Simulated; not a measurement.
**C2H2BF (SMILES C#CBF) at 6 levels**

We compute a comparison of 6 runs (B3LYP/6-31G*, B3LYP/6-311+G**, SVWN5/6-311+G**, r2SCAN/6-311+G**, wB97M-V/6-311+G**, CCSD/6-311+G**) of C2H2BF. 

The calculation is run with an electronic-structure code.

68 further runs of the same task are left out: 68 set aside as unsound or not needed. Runs told in other sessions of the task aren't counted.

### Step 1. The molecule

C2H2BF: 6 atoms, total charge 0, spin state singlet. As SMILES, `C#CBF`. One bond was lengthened or shortened from a relaxed shape.

Bond lengths: C1–C2 1.206 Å, C2–B3 1.520 Å, B3–F4 1.519 Å, C1–H5 1.066 Å, B3–H6 1.195 Å. Angles: C1–C2–B3 177.2°, C2–B3–F4 119.6°, C2–C1–H5 179.5°, C2–B3–H6 122.2°, F4–B3–H6 118.2°.

### Step 2. The energy at B3LYP/6-31G(d) (spherical functions) (run 1)

Input file in.yaml:

```yaml
crystal:
  periodic: [false, false, false]
  atoms:
    - symbol: C
      position_ang: [-0.026934, 1.184851, -1.234082]
    - symbol: C
      position_ang: [-0.004934, 0.418851, -0.302782]
    - symbol: B
      position_ang: [0.020166, -0.488149, 0.916218]
    - symbol: F
      position_ang: [0.064900, -1.994400, 0.729000]
    - symbol: H
      position_ang: [-0.046234, 1.854951, -2.063182]
    - symbol: H
      position_ang: [0.005866, -0.057849, 2.030818]
basis:
  gaussian: {orbitals: 6-31G_st_-spherical.json}
hamiltonian: {xc: {name: B3LYP}}
output: {orbitals: {seedname: orbitals}}
accuracy: high
```

The basis set 6-31G* is read from a file made from the Basis Set Exchange's data (not shown).

Run with:

```bash
$ dft run in.yaml --threads 1 --pin off --max-ram 2610MiB --events-out events.jsonl --progress --plain --runs-dir runs
```

Output:

```text
Warning: RAYON_NUM_THREADS=1 ignored (pool sized by the plan → 1); use --threads N
Functional definition: B3LYP
  name "B3LYP"
  parameter a0 = 0.2
  parameter ax = 0.72
  parameter ac = 0.81
  exchange = (1 - a0 - ax)*slater_x + ax*b88_x + a0*exact_x
  correlation = (1 - ac)*vwn_rpa_c + ac*lyp_c
1299 factors; integrals over basis functions are off by at most 3.0e-9 eV
mean field evaluation 1: about -5494.9686 eV, gradient 4.0e1 eV
mean field evaluation 2: about -5492.7906 eV, gradient 5.4e1 eV
mean field evaluation 4: about -5498.5590 eV, gradient 3.6e0 eV
mean field evaluation 8: about -5498.5847 eV, gradient 4.7e-1 eV
mean field evaluation 16: about -5498.5853 eV, gradient 4.5e-6 eV
mean field -5498.58533788 eV, -202.0692840920 hartree, gradient 1.5e-8 eV, S^2 0.000000; 0 other end points of the search recorded, 0 dependent functions left out
reference -5498.58536831 eV, -202.0692852103 hartree; 14, 14 occupied and 46, 46 virtual orbitals, 1299 factors
Total energy: -5498.58536831 eV, -202.0692852103 hartree
```

It took 3.3 s on 1 thread of Arm Neoverse V1, shared host; peak memory 0.15 GiB.

### Step 3. A single-point energy at B3LYP/6-311+G(d,p) (run 2)

Input file job.yaml:

```yaml
basis:
  gaussian: {orbitals: 6-311+G_st__st_.json}
crystal:
  periodic: [false, false, false]
  atoms:
    - symbol: C
      position_ang: [-0.026934, 1.184851, -1.234082]
    - symbol: C
      position_ang: [-0.004934, 0.418851, -0.302782]
    - symbol: B
      position_ang: [0.020166, -0.488149, 0.916218]
    - symbol: F
      position_ang: [0.064900, -1.994400, 0.729000]
    - symbol: H
      position_ang: [-0.046234, 1.854951, -2.063182]
    - symbol: H
      position_ang: [0.005866, -0.057849, 2.030818]
accuracy: high
output: {orbitals: {seedname: orbitals}}
hamiltonian: {xc: {name: B3LYP}}
```

The basis set 6-311+G** is read from a file made from the Basis Set Exchange's data (not shown).

Run with:

```bash
$ dft run job.yaml --threads 1 --pin off --max-ram 2610MiB --events-out events.jsonl --progress --plain --runs-dir runs
```

Output, shortened:

```text
Warning: RAYON_NUM_THREADS=1 ignored (pool sized by the plan → 1); use --threads N
[... 7 set-up lines as earlier in the session ...]
1769 factors; integrals over basis functions are off by at most 3.5e-9 eV
mean field evaluation 1: about -5494.7501 eV, gradient 5.2e1 eV
mean field evaluation 2: about -5491.1376 eV, gradient 6.7e1 eV
mean field evaluation 4: about -5500.4919 eV, gradient 4.8e0 eV
mean field evaluation 8: about -5500.5356 eV, gradient 1.2e-1 eV
mean field evaluation 16: about -5500.5356 eV, gradient 1.1e-6 eV
mean field -5500.53563180 eV, -202.1409560717 hartree, gradient 6.5e-8 eV, S^2 0.000000; 0 other end points of the search recorded, 0 dependent functions left out
reference -5500.53567530 eV, -202.1409576701 hartree; 14, 14 occupied and 86, 86 virtual orbitals, 1769 factors
Total energy: -5500.53567530 eV, -202.1409576701 hartree
```

Run time: 5.7 s. Hardware: 1 thread of Arm Neoverse V1, shared host; peak memory 0.25 GiB.

### Step 4. A single-point energy at SVWN5/6-311+G(d,p) (run 3)

Input file molecule.yaml:

```yaml
crystal:
  periodic: [false, false, false]
  atoms:
    - {symbol: C, position_ang: [-0.026934, 1.184851, -1.234082]}
    - {symbol: C, position_ang: [-0.004934, 0.418851, -0.302782]}
    - {symbol: B, position_ang: [0.020166, -0.488149, 0.916218]}
    - {symbol: F, position_ang: [0.064900, -1.994400, 0.729000]}
    - {symbol: H, position_ang: [-0.046234, 1.854951, -2.063182]}
    - {symbol: H, position_ang: [0.005866, -0.057849, 2.030818]}
basis:
  gaussian:
    orbitals: 6-311+G_st__st_.json
hamiltonian:
  xc: {name: SVWN5}
accuracy: high
output: {orbitals: {seedname: orbitals}}
```

The basis set 6-311+G** is read from a file made from the Basis Set Exchange's data (not shown).

Run with:

```bash
$ dft run molecule.yaml --threads 1 --pin off --max-ram 2610MiB --events-out events.jsonl --progress --plain --runs-dir runs
```

Output:

```text
Warning: RAYON_NUM_THREADS=1 ignored (pool sized by the plan → 1); use --threads N
Functional definition: SVWN5
  name "SVWN5"
  exchange = slater_x
  correlation = vwn5_c
1769 factors; integrals over basis functions are off by at most 3.5e-9 eV
mean field evaluation 1: about -5448.1791 eV, gradient 5.6e1 eV
mean field evaluation 2: about -5436.8310 eV, gradient 8.5e1 eV
mean field evaluation 4: about -5454.9164 eV, gradient 1.7e1 eV
mean field evaluation 8: about -5455.6458 eV, gradient 4.6e-1 eV
mean field evaluation 16: about -5455.6457 eV, gradient 8.0e-6 eV
mean field -5455.64573457 eV, -200.4912827761 hartree, gradient 1.8e-8 eV, S^2 0.000000; 0 other end points of the search recorded, 0 dependent functions left out
reference -5455.64574117 eV, -200.4912830183 hartree; 14, 14 occupied and 86, 86 virtual orbitals, 1769 factors
Total energy: -5455.64574117 eV, -200.4912830183 hartree
```

Wall time 3.6 s (1 thread of Arm Neoverse V1, shared host); peak memory 0.21 GiB.

Runs 4 to 5 aren't shown in full; the table further down has their settings and results.

### Step 5. A single-point energy at CCSD/6-311+G(d,p) (run 6)

Changes to molecule.yaml since step 4:

```diff
@@ -12,5 +12,10 @@
     orbitals: 6-311+G_st__st_.json
-hamiltonian:
-  xc: {name: SVWN5}
 accuracy: high
-output: {orbitals: {seedname: orbitals}}
+scf:
+  omitted_lower_state_checks: [cluster_reference, increment]
+correlation:
+  method: ccsd
+  frozen_orbitals: {B: 1, C: 1, F: 1, H: 0}
+magnetization:
+  spin_polarized: false
+  initial_magnetization: 0
```

The basis set 6-311+G** is read from a file made from the Basis Set Exchange's data (not shown).

Run with:

```bash
$ dft run molecule.yaml --threads 1 --pin off --max-ram 2610MiB --events-out events.jsonl --progress --plain --runs-dir runs
```

Output, shortened:

```text
Warning: RAYON_NUM_THREADS=1 ignored (pool sized by the plan → 1); use --threads N
Functional definition: HF
  name "HF"
[...]
1769 factors; integrals over basis functions are off by at most 3.5e-9 eV
[...]
mean field -5470.83331391 eV, -201.0494160222 hartree, gradient 1.9e-8 eV, S^2 0.000000; 0 other end points of the search recorded, 0 dependent functions left out
4 core orbitals not correlated: weight in the atoms' cores, before any rotation towards them, 1.000 or more for the frozen orbitals, at most 0.000 for the correlated occupied ones
reference -5470.83331391 eV, -201.0494160222 hartree; 10, 10 occupied and 86, 86 virtual orbitals, 1769 factors
second order -15.12520209 eV of doubles, -0.00000000 eV of singles
cycle   1  -14.98443715 eV  change    1.4e-1 eV  update   1.1e-1
[...]
cycle  23  -15.59546217 eV  change    1.3e-9 eV  update   1.3e-9
Total energy: -5486.42877608 eV, -201.6225386860 hartree
Checks for a lower state left out: cluster_reference, increment
```

Wall time 20 s (1 thread of Arm Neoverse V1, shared host); peak memory 0.69 GiB.

### Step 6. Overview of the runs

```csv
run,level,frozen core orbitals,energy (Eh),HOMO energy (eV),LUMO energy (eV),HOMO–LUMO gap (eV),wall time
1,B3LYP/6-31G* (spherical functions),–,-202.069285,-8.24,-2.18,6.06,3.3 s
2,B3LYP/6-311+G**,–,-202.140958,-8.71,-2.73,5.98,5.7 s
3,SVWN5/6-311+G**,–,-200.491283,-7.90,-3.72,4.17,3.6 s
4,r2SCAN/6-311+G**,–,-202.020583,-7.95,-3.17,4.78,9 s
5,wB97M-V/6-311+G**,–,-202.063760,-11.23,-0.48,10.75,43 s
6,CCSD/6-311+G**,4,-201.622539,–,–,–,20 s
```

### Step 7. What came out

```
                                          quantity          value
                               run 6: total energy  -201.62254 Eh
run 6: correlation energy (4 core orbitals frozen)     -573.1 mEh
                              run 6: T1 diagnostic          0.017
```

In words: Over runs 1, 2, 3, 4, 5 the HOMO–LUMO gap runs from 4.17 eV (SVWN5/6-311+G**) to 10.75 eV (wB97M-V/6-311+G**). Totals of different functionals can't be ranked against each other. All runs together took 84 s, the longest 43 s.
